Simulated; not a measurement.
# In2O: phonon spectrum, part 2 of 4

This session takes In2O and sets out to find the equilibrium cell, compute its response, tighten the relaxation for response calculations and test dynamical stability over the zone.

DFT PBE, scalar-relativistic, plane waves, PAW. Earlier steps stand in the parts before. The cell was made up by rule, so the compound may not exist in this form.

## 4. Relaxing cell and atoms

Input file input.yaml:

```yaml
crystal:
  lattice:
    - [0.0, 3.205324975, 3.205324975]
    - [3.205324975, 0.0, 3.205324975]
    - [3.205324975, 3.205324975, 0.0]
  atoms:
    - { symbol: In, position: [0.25, 0.25, 0.25] }
    - { symbol: In, position: [0.75, 0.75, 0.75] }
    - { symbol: O, position: [0.0, 0.0, 0.0] }
basis:
  ecutwfc: 420
kpoints:
  mp_grid: { grid: [12, 12, 12] }
hamiltonian:
  xc: pbe
scf:
  occupations: { method: gaussian, width: 0.1 }
output:
  forces: true
  stress: true
  eigenvalues: true
  write_density: true
  write_potential: true
  elf: true
  volumetric_format: npy
relax:
  adjacent_minimum: "off"
  f_tol: 0.005
  max_steps: 80
  cell: { stress_tol: 0.05 }
```

Command:

```bash
dft run input.yaml --threads 2 --pin off --max-ram 6144MiB --backend cpu --events-out ev --progress --plain --runs-dir out
```

The program printed:

```text
Warning: RAYON_NUM_THREADS=2 ignored (pool sized by the plan → 2); use --threads N
Engine: dft, x86_64-unknown-linux-gnu
Pseudopotentials: kind: paw
Pseudopotential: In, paw, valence charge 13, recommended cutoff 420 eV (normal), In.paw
Pseudopotential: O, paw, valence charge 6, recommended cutoff 420 eV (normal), O.paw
Functional definition: PBE
  parameter kappa = 0.804
  parameter beta = 0.06672455060314922
  exchange = pbe_x(kappa = kappa, mu = beta*pi^2/3)
  correlation = pbe_c(beta = beta)
Crystal: 3 atoms, lattice volume = 65.864 Å³
Basis set: ecut = 420 eV, 1243 PW (Γ), exchange–correlation on 64×64×64 points (8 copies of the dense FFT grid, shifted against one another)
Bands: 20, of which v1, the nominal top of the filled ones, is band 16 counted from 1 (15 counted from 0)
Symmetry: 48 space group operations
Space group: Fm-3m (ITA 225), of the structure as read, at distance tolerance 4.0e-5 Å
k-points: 72 of 1728
Non-local potential: In, projectors of the file, l = 0: 2, l = 1: 2, l = 2: 2, l = 3: 2
Non-local potential: O, projectors of the file, l = 0: 2, l = 1: 2, l = 2: 1
PAW form: soft (Blöchl's): semilocal exchange-correlation on the pseudo side does not see the compensation charge
PAW one-centre angular grid: In, 590 points (default); XC on 64 Gauss nodes
PAW one-centre angular grid: O, 110 points (default); XC on 64 Gauss nodes
Initial density: superposition of atomic densities (neutral atoms: chi_scale 0, normalization atom), corrected by the library's trained network
Initial wavefunctions: pseudopotential atomic-orbital guess
Functional: x = pbe(κ = 0.804, μ = 0.2195149727645171), c = pbe(β = 0.06672455060314922)
SCF iter   1: F=—  HF=-11761.129098 eV  |F-HF|=—  |Δ(HF+E_count)|=         —  Δρ=2.39e-3  dr2=6.11e-3  ethr=1.77e-3  ⟨swp⟩=5.5  Hψ=6625  notcnv=0
preconditioner: auto → LDOS  [metal: Δε(μ)=0.029 eV  Ē_g=14.123 eV  σ=0.100 eV  W_gap=0.16  n_scr=14 (ndim 8)  ℏωp=25.9 eV  f_vac=0.011  D(μ)=1.21/eV (n_scr^D=8)  β→1.0]
SCF iter   2: F=—  HF=-11761.127721 eV  |F-HF|=—  |Δ(HF+E_count)|=   1.38e-3  Δρ=1.30e-3  dr2=7.59e-4  ethr=1.91e-5  ⟨swp⟩=2.1  Hψ=2978  notcnv=0
SCF iter   3: F=—  HF=-11761.127717 eV  |F-HF|=—  |Δ(HF+E_count)|=   3.76e-6  Δρ=6.75e-4  dr2=2.61e-4  ethr=2.37e-6  ⟨swp⟩=2.0  Hψ=2518  notcnv=0
SCF iter   4: F=—  HF=-11761.127612 eV  |F-HF|=—  |Δ(HF+E_count)|=   1.05e-4  Δρ=8.09e-5  dr2=4.27e-6  ethr=8.16e-7  ⟨swp⟩=2.0  Hψ=2489  notcnv=0
SCF iter   5: F=—  HF=-11761.127612 eV  |F-HF|=—  |Δ(HF+E_count)|=   4.26e-7  Δρ=1.39e-5  dr2=1.77e-7  ethr=1.33e-8  ⟨swp⟩=2.0  Hψ=2498  notcnv=0
SCF iter   6: F=-11761.127612 eV  HF=-11761.127612 eV  |F-HF|=6.60e-10  |Δ(HF+E_count)|=   9.37e-8  Δρ=2.09e-6  dr2=2.99e-9  ethr=3.13e-10  ⟨swp⟩=9.2  Hψ=10454  notcnv=0
SCF 1 converged in 6 iterations: F = -11761.127612 eV  dr2 = 2.99e-9
relax step   1: F+E_penalty+E_count = -11761.12761216 eV  Δ(F+E_penalty+E_count) = +0.000e0 eV  max|allowed force component| = 6.785e-17 eV/Å  Δτ_max = 0.0000 Å  P = +0.075 GPa  Ω = 65.864 Å³  (6 SCF iters, dr2 threshold 1.00e-7 eV, accepted)
Crystal: 3 atoms, lattice volume = 66.060 Å³
Initial density: handed on by an earlier stage of this run
Initial wavefunctions: those handed on with the density
iter 1 solved again at ethr=8.33e-8 eV; its pass at ethr=3.10e-3 eV (dr2=2.67e-5 eV) is discarded
SCF iter   1: F=—  HF=-11761.127336 eV  |F-HF|=—  |Δ(HF+E_count)|=         —  Δρ=1.25e-4  dr2=1.83e-5  ethr=8.33e-8  ⟨swp⟩=2.1  Hψ=7726  notcnv=0
preconditioner: auto → LDOS  [metal: Δε(μ)=0.009 eV  Ē_g=14.096 eV  σ=0.100 eV  W_gap=0.05  n_scr=14 (ndim 8)  ℏωp=25.8 eV  f_vac=0.023  D(μ)=1.20/eV (n_scr^D=8)  β→1.0]
SCF iter   2: F=—  HF=-11761.127333 eV  |F-HF|=—  |Δ(HF+E_count)|=   2.76e-6  Δρ=1.77e-5  dr2=1.78e-7  ethr=5.70e-8  ⟨swp⟩=1.6  Hψ=1521  notcnv=0
SCF iter   3: F=—  HF=-11761.127333 eV  |F-HF|=—  |Δ(HF+E_count)|=   2.99e-7  Δρ=1.20e-5  dr2=6.50e-8  ethr=4.34e-11  ⟨swp⟩=9.5  Hψ=10425  notcnv=0
SCF iter   4: F=-11761.127333 eV  HF=-11761.127333 eV  |F-HF|=2.75e-9  |Δ(HF+E_count)|=   2.87e-8  Δρ=2.14e-6  dr2=3.16e-9  ethr=4.34e-11  ⟨swp⟩=5.4  Hψ=8899  notcnv=0
SCF 2 converged in 4 iterations: F = -11761.127333 eV  dr2 = 3.16e-9
relax step   2: F+E_penalty+E_count = -11761.12733335 eV  Δ(F+E_penalty+E_count) = +2.788e-4 eV  max|allowed force component| = 1.087e-16 eV/Å  Δτ_max = 0.0000 Å  P = -0.059 GPa  Ω = 66.060 Å³  energy of the carried Pulay correction = -2.885e-4 eV  (4 SCF iters, dr2 threshold 1.39e-8 eV, accepted)
Crystal: 3 atoms, lattice volume = 65.974 Å³
iter 1 solved again at ethr=1.64e-8 eV; its pass at ethr=3.10e-3 eV (dr2=5.25e-6 eV) is discarded
SCF iter   1: F=—  HF=-11761.127478 eV  |F-HF|=—  |Δ(HF+E_count)|=         —  Δρ=5.55e-5  dr2=3.55e-6  ethr=1.64e-8  ⟨swp⟩=2.1  Hψ=7721  notcnv=0
preconditioner: auto → LDOS  [metal: Δε(μ)=0.009 eV  Ē_g=14.100 eV  σ=0.100 eV  W_gap=0.05  n_scr=14 (ndim 8)  ℏωp=25.9 eV  f_vac=0.023  D(μ)=1.20/eV (n_scr^D=8)  β→1.0]
SCF iter   2: F=—  HF=-11761.127476 eV  |F-HF|=—  |Δ(HF+E_count)|=   1.55e-6  Δρ=8.56e-6  dr2=4.41e-8  ethr=1.11e-8  ⟨swp⟩=1.6  Hψ=1526  notcnv=0
SCF iter   3: F=—  HF=-11761.127476 eV  |F-HF|=—  |Δ(HF+E_count)|=   4.37e-9  Δρ=7.17e-6  dr2=2.40e-8  ethr=2.68e-11  ⟨swp⟩=9.0  Hψ=10078  notcnv=0
SCF iter   4: F=-11761.127476 eV  HF=-11761.127476 eV  |F-HF|=7.82e-11  |Δ(HF+E_count)|=   1.13e-8  Δρ=6.82e-7  dr2=3.42e-10  ethr=2.68e-11  ⟨swp⟩=5.4  Hψ=8851  notcnv=0
SCF 3 converged in 4 iterations: F = -11761.127476 eV  dr2 = 3.42e-10
relax step   3: F+E_penalty+E_count = -11761.12747623 eV  Δ(F+E_penalty+E_count) = -1.429e-4 eV  max|allowed force component| = 7.247e-17 eV/Å  Δτ_max = 0.0000 Å  P = -0.000 GPa  Ω = 65.974 Å³  energy of the carried Pulay correction = -1.614e-4 eV  (4 SCF iters, dr2 threshold 8.57e-9 eV, accepted)
Initial wavefunctions: pseudopotential atomic-orbital guess (no wavefunctions were taken with the density)
iter 1 solved again at ethr=1.23e-7 eV; its pass at ethr=3.10e-3 eV (dr2=3.94e-5 eV) is discarded
SCF iter   1: F=—  HF=-11761.127610 eV  |F-HF|=—  |Δ(HF+E_count)|=         —  Δρ=7.36e-6  dr2=6.57e-9  ethr=1.23e-7  ⟨swp⟩=2.7  Hψ=10290  notcnv=0
eigensolver tolerance schedule: the retry pair's looser diagonalisation over-reported the residual by 5986.35 of it (diagonalisation noise at 0.31 of the residual, at the tolerance the schedule requests for it); recorded, not acted on — ethr = c·dr2/N_el stays at c = 1.0e-1
preconditioner: auto → LDOS  [metal: Δε(μ)=0.009 eV  Ē_g=14.101 eV  σ=0.100 eV  W_gap=0.05  n_scr=14 (ndim 8)  ℏωp=25.9 eV  f_vac=0.023  D(μ)=1.20/eV (n_scr^D=8)  β→1.0]
SCF iter   2: F=—  HF=-11761.127610 eV  |F-HF|=—  |Δ(HF+E_count)|=   3.07e-7  Δρ=3.89e-6  dr2=7.51e-9  ethr=2.05e-11  ⟨swp⟩=2.8  Hψ=3351  notcnv=0
SCF iter   3: F=—  HF=-11761.127610 eV  |F-HF|=—  |Δ(HF+E_count)|=   1.84e-9  Δρ=5.93e-7  dr2=1.43e-10  ethr=2.05e-11  ⟨swp⟩=2.0  Hψ=2493  notcnv=0
SCF iter   4: F=-11761.127610 eV  HF=-11761.127610 eV  |F-HF|=1.27e-11  |Δ(HF+E_count)|=  7.64e-11  Δρ=1.60e-7  dr2=1.49e-11  ethr=1.00e-12  ⟨swp⟩=6.5  Hψ=7172  notcnv=0
SCF 4 converged in 4 iterations: F = -11761.127610 eV  dr2 = 1.49e-11
relax step   4: F+E_penalty+E_count = -11761.12760983 eV  Δ(F+E_penalty+E_count) = -1.336e-4 eV  max|allowed force component| = 8.943e-17 eV/Å  Δτ_max = 0.0000 Å  P = +0.003 GPa  Ω = 65.974 Å³  stress off target by 3.31e-3 GPa  SCF on the basis re-selected at this cell (its energy is not comparable with the rows above)  (4 SCF iters)
basis re-selected at this cell: Δ(F+E_penalty+E_count) = -1.336e-4 eV, ΔP = +0.003 GPa vs the last step (what re-selecting the basis moved, of the pressure what is left beyond the Pulay correction that the steps carried, after the strain that the cell walked since its last selection, with what the two solves' SCF thresholds leave and, on support functions, any second-order correction that the steps lacked; it is no measure of the basis error at this ecutwfc). This SCF's stress stands 3.31e-3 GPa from its target on what of the cell is left free (relax.cell.stress_tol is 5.00e-2 GPa) and its largest allowed force component is 8.94e-17 eV/Å (relax.f_tol is 5.00e-3 eV/Å): within both
SCF converged after 4 iterations
Free energy (F): -11761.127610 eV
Harris-Foulkes:  -11761.127610 eV  (|F-HF|=1.27e-11)
Internal energy: -11761.121603 eV  (E = F + TS)
E sigma→0 (E₀):  -11761.124607 eV
Entropy (-TS):   -0.006007 eV (-2.002 meV/atom)
Fermi energy:    8.239388 eV
--- Per-component energies (eV) ---
  E_band       = -86.007497
  E_kinetic    = 651.285344
  E_local      = -2623.130728  (includes V_loc(G=0)·N_el)
  E_nonlocal   = 780.304430
  E_hartree    = 1012.934284
  E_xc         = -505.294240
  E_vxc        = -292.996201  (∫ρ·V_xc dr)
  E_paw        = -8458.174068  (= ΣΔE_a)
  E_vpaw       = -627.341070  (= ΣTr[D̂ρ^β])
  E_aug_tail   = 0.002304  (compensation charges beyond the density's cutoff)
  E_ewald      = -2619.048930
  E_smearing   = -0.006007  (= −TS)
  E_closure    = 0.000000  (closes the sum)
  Σ components = -11761.127610   (vs F -11761.127610, Δ=0.00e0)
--- Forces (eV/Å), atoms counted from 1 ---
  atom   1  In     0.00000000     0.00000000    -0.00000000
  atom   2  In    -0.00000000     0.00000000     0.00000000
  atom   3  O     -0.00000000     0.00000000     0.00000000
  max |Σ_I F_I| component: 1.85e-17 eV/Å
--- Stress (GPa, compression-positive) ---
        0.003308       0.000000       0.000000
        0.000000       0.003308      -0.000000
        0.000000       0.000000       0.003308
  P = ⅓ Tr σ = 0.0033 GPa (0.033 kbar)
--- Band table (eV; the first three rows and the last of 72) ---
  k-point 0: bands = ["-8.6674", "-6.3387", "-6.3387", "-6.1599", "-6.1599", "-6.1599", "-5.8419", "-5.8419", "-5.8419", "-5.6985", "-5.6985", "1.4347", "5.8878", "5.8878", "5.8878", "9.7988", "10.1969", "10.1969", "10.1969", "14.9484"]
  k-point 1: bands = ["-8.6649", "-6.3288", "-6.3288", "-6.1536", "-6.1536", "-6.1459", "-5.8470", "-5.8464", "-5.8464", "-5.7104", "-5.7104", "1.4539", "5.8589", "5.8603", "5.8603", "8.8986", "10.2687", "10.2687", "11.1607", "14.6958"]
  k-point 2: bands = ["-8.6583", "-6.2996", "-6.2996", "-6.1351", "-6.1351", "-6.1072", "-5.8599", "-5.8595", "-5.8595", "-5.7449", "-5.7449", "1.5138", "5.6836", "5.7902", "5.7902", "8.1361", "10.4583", "10.4583", "12.0452", "14.2257"]
  k-point 71: bands = ["-8.6266", "-6.2018", "-6.2018", "-6.0837", "-5.9698", "-5.9698", "-5.8943", "-5.8942", "-5.8940", "-5.8736", "-5.8736", "3.0033", "3.0033", "4.4619", "7.8369", "7.8369", "8.3638", "8.7757", "12.9798", "12.9798"]
--- Relaxed structure (3 steps of the walk, 3 accepted, 1 SCFs on fresh bases) ---
  F+E_penalty+E_count = -11761.12760983 eV   max|allowed force component| = 8.943e-17 eV/Å   (the final SCF, on the basis selected at the relaxed cell)
  cell:  # Å, volume = 65.9737 Å³
    - [2.3566095652142103e-34, 3.207108068201561, 3.207108068201561]
    - [3.207108068201561, 3.757836874260498e-34, 3.207108068201561]
    - [3.207108068201561, 3.207108068201561, -2.4203017156254052e-34]
  atoms:
    - { symbol: In, position: [0.25, 0.25, 0.25] }
    - { symbol: In, position: [0.75, 0.75, 0.75] }
    - { symbol: O, position: [6.13788290295143e-34, -6.8555687352475865e-34, -6.16291845524083e-34] }
```

It took 15 s on 2 threads of Oxide Virtual Turin-like (Zen 5), shared host; peak memory 0.45 GiB.

Step by step:

```
step  E - E(step 1) (eV/cell)  largest force component (eV/Å)  pressure (GPa)  volume (Å³)
   1                   0.0000                          0.0000            0.07        65.86
   2                   0.0003                          0.0000           -0.06        66.06
   3                   0.0001                          0.0000            0.00        65.97
   4                   0.0000                          0.0000            0.00        65.97
```

Step 1 is the start. Step 4 repeats the geometry before it on a plane-wave basis chosen anew for that cell, so its energy need not be comparable with the rows above.

Lengths and angles in the start's conventional setting:

|  | before | after | change |
| --- | --- | --- | --- |
| a (Å) | 6.411 | 6.414 | +0.1 % |
| b (Å) | 6.411 | 6.414 | +0.1 % |
| c (Å) | 6.411 | 6.414 | +0.1 % |
| volume (Å³/atom) | 21.95 | 21.99 | +0.2 % |
| shortest distance (Å) | 2.776 | 2.777 | +0.1 % |
| space group (0.01 Å) | Fm-3m | Fm-3m | same |

Forces and stress were held to the start's 48 operations: a distortion of lower symmetry was not tested.

Axes a, b and c in the maps are those of this run's conventional cell (a, b, c = 6.414, 6.414, 6.414 Å).

Density in a lattice plane of the grid's cell (edges 6.41 and 6.41 Å, at 0.250 of the third edge), which holds In.

Ten even steps from ' ' (0.05 e/Å³) to '@' (12.15 e/Å³):
```
                                                
                                                
          ..::..                  ..::..        
        ::++**++::              ::++**++::      
      ..--##@@##--..          ..--##@@##--..    
        ::++**++::              ::++**++::      
          ..::..                  ..::..        
                                                
                                                
                                                
                                                
                                                
          ..::..                  ..::..        
        ::++**++::              ::++**++::      
      ..--##@@##--..          ..--##@@##--..    
        ::++**++::              ::++**++::      
          ..::..                  ..::..        
                                                
                                                
                                                
```
Columns run along the first of these edges and rows up along the second, over one cell in 24 and 20 even steps from the bottom left corner. Atoms in the plane (fractional): In at (0.25, 0.25), In at (0.75, 0.75), In at (0.25, 0.75), In at (0.75, 0.25).

ELF in the same plane.

Ten even steps from '0' (0.00) to '9' (0.31):
```
224577877542224577777642
346789998764346789998764
567897579976567897579876
678951015987678951015987
788930003988788930003988
678951015987678951015987
567897579876567997579876
346789998764346789998764
224677777542224577877542
223457775432223457775432
224577777642224577877542
346789998764346789998764
567897579876567897579976
678951015987678951015987
788930003988788930003988
678951015987678951015987
567997579876567897579876
346789998764346789998764
224577877542224677777542
223457775432223457775432
```
Columns run along the first of these edges and rows up along the second, over one cell in 24 and 20 even steps from the bottom left corner. Atoms in the plane (fractional): In at (0.25, 0.25), In at (0.75, 0.75), In at (0.25, 0.75), In at (0.75, 0.25).

Both are smooth fields of the valence electrons: close to the nuclei they are not physical.

Outside the cores ELF peaks at 0.82 in the shell around O, 0.6 Å from O.

The cell was built by a swap of Al by In in Al2O; it need not be the stable form of this composition.

(Part 2 of 4 ends here.)
